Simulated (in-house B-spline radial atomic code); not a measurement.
# Rf²⁺: a fraction of an electron moved 5d → 7d, part 2 of 2

Aim: the energy of Rf²⁺ as a fraction of an electron is moved 5d → 7d, to see how far it bends away from a straight line.

Calculated with an in-house B-spline radial atomic code; scalar-relativistic (X2C) HSE06, spin-polarised. Aim: the energy of Rf²⁺ as a fraction of an electron is moved 5d → 7d, to see how far it bends away from a straight line. The steps go on from the part before.

### Step 9. 0.875 electron moved 5d → 7d

The run's settings:

```ini
Z = 104
electrons = 102.0
configuration = [Xe] 4f14 5d9.125 5f14 6s2 6p6 7s2 7d0.875
hamiltonian = x2c
method = hse06
spin_polarised = True
nucleus = fermi
rms_radius = 5.953235317554127
mass_number = 267
atomic_mass = 267.121787
speed_of_light = 137.035999084
```

Results of the run:

```text
{
  "status": "converged",
  "scf [iteration, energy, orbital gradient]": [
    [1, -38516.8175882, 2.38],
    [2, -38520.4556937, 0.265],
    [3, -38520.7778593, 0.0927],
    [4, -38520.8049109, 0.0366],
    [5, -38520.8074632, 0.00856],
    [6, -38520.8078423, 0.00205],
    [7, -38520.807876, 0.000757],
    [8, -38520.8078916, 2.86e-05],
    [9, -38520.8078916, 1.45e-06],
    [10, -38520.8078916, 2.81e-07]
  ],
  "energy [hartree]": {"total": -38520.8078916, "kinetic": 51174.5306486, "nuclear": -103113.39333, "coulomb": 14032.6429536, "exact_exchange": -149.200802879, "xc": -465.387360806},
  "orbitals [hartree, bohr; first row names the columns]": [
    ["name", "occ", "eps", "<r>"],
    ["1s up", 1.0, -5773.2239, 0.010218],
    ["1s down", 1.0, -5773.2237, 0.010218],
    ["2s up", 1.0, -1136.5138, 0.045933],
    ["2s down", 1.0, -1136.5016, 0.045933],
    ["2p up", 3.0, -907.51532, 0.044687],
    ["2p down", 3.0, -907.50335, 0.044687],
    ["3s up", 1.0, -299.71123, 0.12129],
    ["3s down", 1.0, -299.70531, 0.12129],
    ["3p up", 3.0, -237.45174, 0.12784],
    ["3p down", 3.0, -237.44514, 0.12784],
    ["3d up", 5.0, -188.65142, 0.1186],
    ["3d down", 5.0, -188.64011, 0.1186],
    ["4s up", 1.0, -83.071885, 0.2612],
    ["4s down", 1.0, -83.059065, 0.26121],
    ["4p up", 3.0, -62.660683, 0.28521],
    ["4p down", 3.0, -62.649306, 0.28521],
    ["4d up", 5.0, -44.232111, 0.29665],
    ["4d down", 5.0, -44.216984, 0.29666],
    ["5s up", 1.0, -20.760377, 0.52671],
    ["5s down", 1.0, -20.70779, 0.52648],
    ["5p up", 3.0, -14.069656, 0.59612],
    ["5p down", 3.0, -14.004552, 0.5961],
    ["4f up", 7.0, -26.810816, 0.28512],
    ["4f down", 7.0, -26.798838, 0.28507],
    ["5d up", 5.0, -7.6270337, 0.6867],
    ["5d down", 4.125, -7.5342241, 0.68772],
    ["5f up", 7.0, -1.851997, 0.904],
    ["5f down", 7.0, -1.8140757, 0.90907],
    ["6s up", 1.0, -3.9997074, 1.1297],
    ["6s down", 1.0, -3.9848399, 1.1315],
    ["6p up", 3.0, -2.3053545, 1.3961],
    ["6p down", 3.0, -2.2972505, 1.3984],
    ["7s up", 1.0, -0.90653929, 2.6954],
    ["7s down", 1.0, -0.90001189, 2.6819],
    ["7d up", 0.875, -0.30233214, 5.3884]
  ],
  "sum_r [bohr^k]": {"-1": 1062.464, "1": 56.09645, "2": 85.35022},
  "energy_minus_base [hartree]": 6.17827687
}
```

Wall time 1.7 s (1 thread, shared host).

### Step 10. 1 electron moved 5d → 7d

Settings: those of step 9 with these lines changed.

```diff
@@ -2,3 +2,3 @@
 electrons = 102.0
-configuration = [Xe] 4f14 5d9.125 5f14 6s2 6p6 7s2 7d0.875
+configuration = [Xe] 4f14 5d9 5f14 6s2 6p6 7s2 7d1
 hamiltonian = x2c
```

Results of the run:

```text
{
  "status": "converged",
  "scf [iteration, energy, orbital gradient]": [
    [1, -38515.8803712, 2.38],
    [2, -38519.5671016, 0.263],
    [3, -38519.8706115, 0.0935],
    [4, -38519.8977414, 0.0366],
    [5, -38519.900391, 0.00837],
    [6, -38519.9007747, 0.00172],
    [7, -38519.9007919, 0.000509],
    [8, -38519.9007989, 3.21e-05],
    [9, -38519.900799, 2.44e-06],
    [10, -38519.900799, 3.29e-07]
  ],
  "energy [hartree]": {"total": -38519.9007989, "kinetic": 51173.7262361, "nuclear": -103104.426423, "coulomb": 14025.2389714, "exact_exchange": -149.145980091, "xc": -465.293603204},
  "orbitals [hartree, bohr; first row names the columns]": [
    ["name", "occ", "eps", "<r>"],
    ["1s up", 1.0, -5773.3117, 0.010218],
    ["1s down", 1.0, -5773.3115, 0.010218],
    ["2s up", 1.0, -1136.6027, 0.045933],
    ["2s down", 1.0, -1136.5888, 0.045933],
    ["2p up", 3.0, -907.60429, 0.044687],
    ["2p down", 3.0, -907.59059, 0.044687],
    ["3s up", 1.0, -299.79413, 0.12129],
    ["3s down", 1.0, -299.78735, 0.12129],
    ["3p up", 3.0, -237.53451, 0.12784],
    ["3p down", 3.0, -237.52696, 0.12784],
    ["3d up", 5.0, -188.73503, 0.1186],
    ["3d down", 5.0, -188.72209, 0.1186],
    ["4s up", 1.0, -83.152869, 0.2612],
    ["4s down", 1.0, -83.138199, 0.26121],
    ["4p up", 3.0, -62.741259, 0.28521],
    ["4p down", 3.0, -62.728241, 0.28521],
    ["4d up", 5.0, -44.312663, 0.29665],
    ["4d down", 5.0, -44.295353, 0.29665],
    ["5s up", 1.0, -20.837802, 0.52663],
    ["5s down", 1.0, -20.777635, 0.52637],
    ["5p up", 3.0, -14.144807, 0.59593],
    ["5p down", 3.0, -14.070333, 0.59591],
    ["4f up", 7.0, -26.891139, 0.28511],
    ["4f down", 7.0, -26.877439, 0.28506],
    ["5d up", 5.0, -7.6985336, 0.68619],
    ["5d down", 4.0, -7.5923737, 0.68735],
    ["5f up", 7.0, -1.9144445, 0.90017],
    ["5f down", 7.0, -1.8709026, 0.9058],
    ["6s up", 1.0, -4.0522633, 1.1275],
    ["6s down", 1.0, -4.0351861, 1.1295],
    ["6p up", 3.0, -2.349087, 1.3911],
    ["6p down", 3.0, -2.3397069, 1.3937],
    ["7s up", 1.0, -0.92651632, 2.6751],
    ["7s down", 1.0, -0.91918639, 2.6614],
    ["7d up", 1.0, -0.31074047, 5.2965]
  ],
  "sum_r [bohr^k]": {"-1": 1062.378, "1": 56.46226, "2": 87.73416},
  "energy_minus_base [hartree]": 7.08536952
}
```

Wall time 1.7 s (1 thread, shared host).

### Step 11. Energy against the fraction

This closing draws on all 2 parts.

| fraction | energy change (eV) | less the straight line (eV) | level 5d down (eV) | level 7d up (eV) | sum of <r²> (bohr²) |
| --- | --- | --- | --- | --- | --- |
| 0 | 0.0000 | 0.0000 | -193.89 | empty | 61.339 |
| 0.125 | 23.5225 | -0.5778 | -195.48 | -6.680 | 65.766 |
| 0.25 | 47.2078 | -0.9929 | -197.08 | -6.911 | 69.884 |
| 0.375 | 71.0612 | -1.2398 | -198.67 | -7.189 | 73.634 |
| 0.5 | 95.0780 | -1.3233 | -200.26 | -7.477 | 76.981 |
| 0.625 | 119.2585 | -1.2432 | -201.85 | -7.743 | 80.000 |
| 0.75 | 143.6051 | -0.9970 | -203.43 | -7.991 | 82.777 |
| 0.875 | 168.1195 | -0.5829 | -205.02 | -8.227 | 85.350 |
| 1 | 192.8027 | 0.0000 | -206.60 | -8.456 | 87.734 |

What this shows: From fraction 0 to 1 the energy changes by 192.803 eV. It sags under the straight line by up to 1.32 eV (at 0.5). Slater's transition state, the slope from the orbital energies at fraction 0.5 (Janak's theorem), gives 192.786 eV for the whole step. Here exact exchange is taken at spherical fractional occupations, which leaves self-interaction in open p, d and f shells; that spoils the energies somewhat, at whole numbers too.
